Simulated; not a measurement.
# Ru2Pt: a trial structure relaxed, part 3 of 3

Aim: relax Ru2Pt from this start, MoSi2 (C11b) type (I4/mmm, No. 139), and see where it ends.

DFT PBE, scalar-relativistic, plane waves, PAW.

## Step 5: Changing settings: ecutwfc 800 eV, hubbard.sites [{species: Ru, l: d, u_eff: 3.0}], hubbard.double_counting fll, occupations.width 0.3

The input, input.yaml:

```yaml
crystal:
  lattice:
    - [-1.6385207171, 1.6385207171, 4.1547879171]
    - [1.6385207171, -1.6385207171, 4.1547879171]
    - [1.6385207171, 1.6385207171, -4.1547879171]
  atoms:
    - { symbol: Ru, position: [0.6800009406, 0.6800009406, 0.0] }
    - { symbol: Ru, position: [0.3199990594, 0.3199990594, 0.0] }
    - { symbol: Pt, position: [0.0, 0.0, 0.0] }
basis:
  ecutwfc: "800 eV"
kpoints:
  mp_grid: { grid: [20, 20, 20] }
hamiltonian:
  xc: pbe
  hubbard: { sites: [{ species: Ru, l: d, u_eff: 3.0 }], double_counting: fll }
scf:
  occupations: { method: gaussian, width: 0.3 }
output:
  forces: true
  eigenvalues: true
  stress: true
```

Command:

```
> dft run input.yaml --threads 1 --pin off --max-ram 2560MiB --backend cpu --events-out ev --progress --plain --runs-dir out
```

What it wrote:

```text
Warning: RAYON_NUM_THREADS=1 ignored (pool sized by the plan → 1); use --threads N
basis.fft_grid_basis auto: the FFT boxes are laid along the combinations [[1, 0, 1], [0, 1, 1], [0, 0, 1]] of the cell's own vectors, 3.277, 3.277 and 4.757 Å long. The dense box has 32×32×45 points. Along the cell's own vectors, as sized, it would have 45×45×45, 1.98 times as many. Of the 16 symmetry operations that the crystal satisfies within crystal.symmetry.tolerance (time reversal apart; of a slab, those that keep its plane) the dense box along the cell's own vectors carries 16, and the one as laid loses 12 of those. basis.fft_grid_basis: typed keeps the cell's own vectors: state it where this run's energies or levels are differenced outside the engine with another run's, or held beside a run that keeps those vectors.
Ru: projections on atomic orbitals take those of the free atom [Ar 3d10] 4s2 4p6 4d7 5s1, of charge +0.00 (hamiltonian.pseudopotentials.projection_atoms); the dataset's partial waves leave at most 8.1e-6 of an orbital's norm unspanned inside its sphere
Pt: projections on atomic orbitals take those of the free atom [Kr 4d10 4f14] 5s2 5p6 5d9 6s1, of charge +0.00 (hamiltonian.pseudopotentials.projection_atoms); the dataset's partial waves leave at most 9.1e-5 of an orbital's norm unspanned inside its sphere
Engine: dft, aarch64-unknown-linux-gnu
Pseudopotentials: kind: paw
Pseudopotential: Ru, paw, valence charge 16, recommended cutoff 420 eV (normal), Ru.paw
Pseudopotential: Pt, paw, valence charge 18, recommended cutoff 420 eV (normal), Pt.paw
Functional definition: PBE
  parameter kappa = 0.804
  parameter beta = 0.06672455060314922
  exchange = pbe_x(kappa = kappa, mu = beta*pi^2/3)
  correlation = pbe_c(beta = beta)
Crystal: 3 atoms, lattice volume = 44.618 Å³
Basis set: ecut = 800 eV, 2299 PW (Γ), FFT grids on a1+a3, a2+a3, a3, exchange–correlation on 64×64×90 points (8 copies of the dense FFT grid, shifted against one another)
Bands: 30, of which v1, the nominal top of the filled ones, is band 25 counted from 1 (24 counted from 0)
Symmetry: 16 space group operations
Space group: I4/mmm (ITA 139), of the structure as read, at distance tolerance 3.5e-5 Å
k-points: 641 of 8000
Non-local potential: Ru, projectors of the file, l = 0: 3, l = 1: 2, l = 2: 2, l = 3: 1
Non-local potential: Pt, projectors of the file, l = 0: 3, l = 1: 2, l = 2: 2, l = 3: 1
PAW form: soft (Blöchl's): semilocal exchange-correlation on the pseudo side does not see the compensation charge
PAW one-centre angular grid: Ru, 590 points (default); XC on 64 Gauss nodes
PAW one-centre angular grid: Pt, 590 points (default); XC on 64 Gauss nodes
Initial density: superposition of atomic densities (chi_scale 0.1, normalization cell, long waves kept (reshape's long-wave potential 0.00 eV rms))
Initial wavefunctions: pseudopotential atomic-orbital guess
Functional: x = pbe(κ = 0.804, μ = 0.2195149727645171), c = pbe(β = 0.06672455060314922)
SCF iter   1: F=—  HF=-24275.307266 eV  |F-HF|=—  |Δ(HF+E_count)|=         —  Δρ=1.24e-1  dr2=1.06e1  ethr=3.10e-3  ⟨swp⟩=4.1  Hψ=61550  notcnv=0
preconditioner: auto → Kerker (q_TF=auto, 2.781 Å⁻¹)  [metal: Δε(μ)=0.002 eV  Ē_g=5.633 eV  σ=0.300 eV  W_gap=0.00  n_scr=14 (ndim 8)  ℏωp=28.3 eV  f_vac=0.000  D(μ)=5.08/eV (n_scr^D=78)]
SCF iter   2: F=—  HF=-24273.908043 eV  |F-HF|=—  |Δ(HF+E_count)|=    1.40e0  Δρ=6.62e-2  dr2=2.36e0  ethr=3.10e-3  ⟨swp⟩=2.0  Hψ=41665  notcnv=0
SCF iter   3: F=—  HF=-24273.571002 eV  |F-HF|=—  |Δ(HF+E_count)|=   3.37e-1  Δρ=2.68e-2  dr2=3.12e-1  ethr=3.10e-3  ⟨swp⟩=2.4  Hψ=28676  notcnv=0
SCF iter   4: F=—  HF=-24273.515088 eV  |F-HF|=—  |Δ(HF+E_count)|=   5.59e-2  Δρ=1.02e-2  dr2=6.40e-2  ethr=6.25e-4  ⟨swp⟩=2.1  Hψ=31061  notcnv=0
SCF iter   5: F=—  HF=-24273.509329 eV  |F-HF|=—  |Δ(HF+E_count)|=   5.76e-3  Δρ=2.73e-3  dr2=3.69e-3  ethr=1.28e-4  ⟨swp⟩=2.3  Hψ=26970  notcnv=0
SCF iter   6: F=—  HF=-24273.508863 eV  |F-HF|=—  |Δ(HF+E_count)|=   4.65e-4  Δρ=5.62e-4  dr2=2.05e-4  ethr=7.38e-6  ⟨swp⟩=2.3  Hψ=27748  notcnv=0
SCF iter   7: F=—  HF=-24273.508857 eV  |F-HF|=—  |Δ(HF+E_count)|=   6.63e-6  Δρ=2.29e-4  dr2=1.50e-5  ethr=4.10e-7  ⟨swp⟩=2.4  Hψ=33001  notcnv=0
SCF iter   8: F=—  HF=-24273.508852 eV  |F-HF|=—  |Δ(HF+E_count)|=   4.95e-6  Δρ=4.37e-5  dr2=3.29e-7  ethr=3.01e-8  ⟨swp⟩=2.5  Hψ=33573  notcnv=0
SCF iter   9: F=—  HF=-24273.508852 eV  |F-HF|=—  |Δ(HF+E_count)|=   1.45e-7  Δρ=2.03e-5  dr2=2.30e-7  ethr=2.00e-10  ⟨swp⟩=5.1  Hψ=81616  notcnv=0
SCF iter  10: F=-24273.508852 eV  HF=-24273.508852 eV  |F-HF|=1.39e-8  |Δ(HF+E_count)|=   1.75e-8  Δρ=5.02e-6  dr2=1.69e-8  ethr=2.00e-10  ⟨swp⟩=3.0  Hψ=72632  notcnv=0
SCF 1 converged in 10 iterations: F = -24273.508852 eV  dr2 = 1.69e-8
SCF converged after 10 iterations
Free energy (F): -24273.508852 eV
Harris-Foulkes:  -24273.508852 eV  (|F-HF|=1.39e-8)
Internal energy: -24273.295875 eV  (E = F + TS)
E sigma→0 (E₀):  -24273.402364 eV
Entropy (-TS):   -0.212976 eV (-70.992 meV/atom)
Fermi energy:    21.571712 eV
--- Per-component energies (eV) ---
  E_band       = -308.059195
  E_kinetic    = 1667.285529
  E_local      = -4212.668568  (includes V_loc(G=0)·N_el)
  E_nonlocal   = 888.877872
  E_hartree    = 1436.279807
  E_xc         = -641.973475
  E_vxc        = -780.019305  (∫ρ·V_xc dr)
  E_hubbard    = 5.949285  (on-site DFT+U / exact-exchange correction)
  E_vhub       = -9.915514  (the Hubbard potential's part of the band-sum identity)
  E_paw        = -16376.876663  (= ΣΔE_a)
  E_vpaw       = -734.180681  (= ΣTr[D̂ρ^β])
  E_aug_tail   = 0.000128  (compensation charges beyond the density's cutoff)
  E_ewald      = -7040.169791
  E_smearing   = -0.212976  (= −TS)
  E_closure    = -0.000000  (closes the sum)
  Σ components = -24273.508852   (vs F -24273.508852, Δ=0.00e0)
--- Forces (eV/Å), atoms counted from 1 ---
  atom   1  Ru    -0.00000000     0.00000000    -0.22089979
  atom   2  Ru    -0.00000000    -0.00000000     0.22089979
  atom   3  Pt    -0.00000000     0.00000000    -0.00000000
  max |Σ_I F_I| component: 5.55e-17 eV/Å
--- Stress (GPa, compression-positive) ---
       -0.807837       0.000000       0.000000
        0.000000      -0.807837       0.000000
        0.000000       0.000000      -1.854641
  P = ⅓ Tr σ = -1.1568 GPa (-11.568 kbar)
--- Band table (eV; the first three rows and the last of 641) ---
  k-point 0: bands = ["-76.7860", "-50.5983", "-50.4131", "-31.1832", "-30.8922", "-30.8922", "-20.7391", "-20.7391", "-20.6739", "-20.3977", "-20.2366", "-20.2366", "13.4207", "16.5831", "16.9857", "17.2665", "17.6247", "17.6795", "18.8746", "18.8746", "19.5046", "19.8191", "19.8191", "19.8839", "19.8839", "20.7890", "22.0979", "22.6417", "27.4055", "28.6503"]
  k-point 1: bands = ["-76.7861", "-50.5960", "-50.4153", "-31.1831", "-30.8931", "-30.8928", "-20.7429", "-20.7338", "-20.6776", "-20.3917", "-20.2469", "-20.2362", "13.5114", "16.6105", "16.9954", "17.2827", "17.6357", "17.6452", "18.8438", "18.8905", "19.2432", "19.6770", "19.8562", "19.8618", "19.8893", "21.1702", "22.0758", "22.7654", "27.4993", "28.7363"]
  k-point 2: bands = ["-76.7863", "-50.5894", "-50.4214", "-31.1826", "-30.8956", "-30.8947", "-20.7539", "-20.7185", "-20.6887", "-20.3745", "-20.2760", "-20.2349", "13.7723", "16.6918", "17.0278", "17.3186", "17.4796", "17.7044", "18.7202", "18.7610", "18.9234", "19.5372", "19.9185", "19.9203", "19.9583", "21.7807", "22.0144", "22.9911", "27.7974", "28.9980"]
  k-point 640: bands = ["-76.7864", "-50.5937", "-50.4206", "-31.1739", "-30.8915", "-30.8915", "-20.7428", "-20.7428", "-20.5750", "-20.5050", "-20.2296", "-20.2296", "15.3670", "15.3826", "15.5026", "16.4855", "17.8614", "17.8614", "18.6313", "18.9439", "19.2707", "19.2707", "19.3659", "20.9421", "22.1042", "22.1562", "22.7024", "22.7024", "23.5297", "28.9335"]
Occupation matrices written to <dir>
```

It took 2.8 min on 1 thread of Arm Neoverse V1, shared host; peak memory 2.7 GiB.

```
    run     ending                                              energy change  pressure (GPa)  gap (eV)  force (eV/Å)  cycles     time
 step 4  converged                                                          0             0.0      0.00          0.00       -  4.4 min
variant  converged  +2.00 eV/atom (σ→0) (U changed: no physical gain or loss)            -1.2      0.00          0.22      10  2.8 min
```

Changing the cutoff, Hubbard U and smearing moves the energy by +2.00 eV/atom (σ→0 values), and the pressure goes from 0.0 to -1.2 GPa and the largest force goes from 0.00 to 0.22 eV/Å. The U term adds an energy of its own, so the shift says nothing about which run is better.

## Step 6: What came out

This closing draws on all 3 parts.

Formation energies count from the elements, computed with the same settings in runs not shown here.

Rows marked E are candidates relaxed earlier by the same steps.

| candidate | start | space group at the end | atoms | volume (Å³/atom) | energy above the lowest (meV/atom) | gap on the mesh (eV) | formation energy (eV/atom) |
| --- | --- | --- | --- | --- | --- | --- | --- |
| E1 | ThCu2 type (P6/mmm, No. 191) | P6/mmm | 3 | 14.72 | 0.0 | 0.00 | +0.267 |
| A | MoSi2 (C11b) type (I4/mmm, No. 139) | I4/mmm | 3 | 14.87 | 64.7 | 0.00 | +0.331 |

What this shows: The lowest is E1, in P6/mmm; A follows 65 meV/atom higher. The ranking holds among these candidates alone. The lowest formation energy here, +0.27 eV/atom, is positive, so the elements lie lower than the structures tried; another structure of the compound can lie lower. Spin-orbit coupling is left out for Pt.
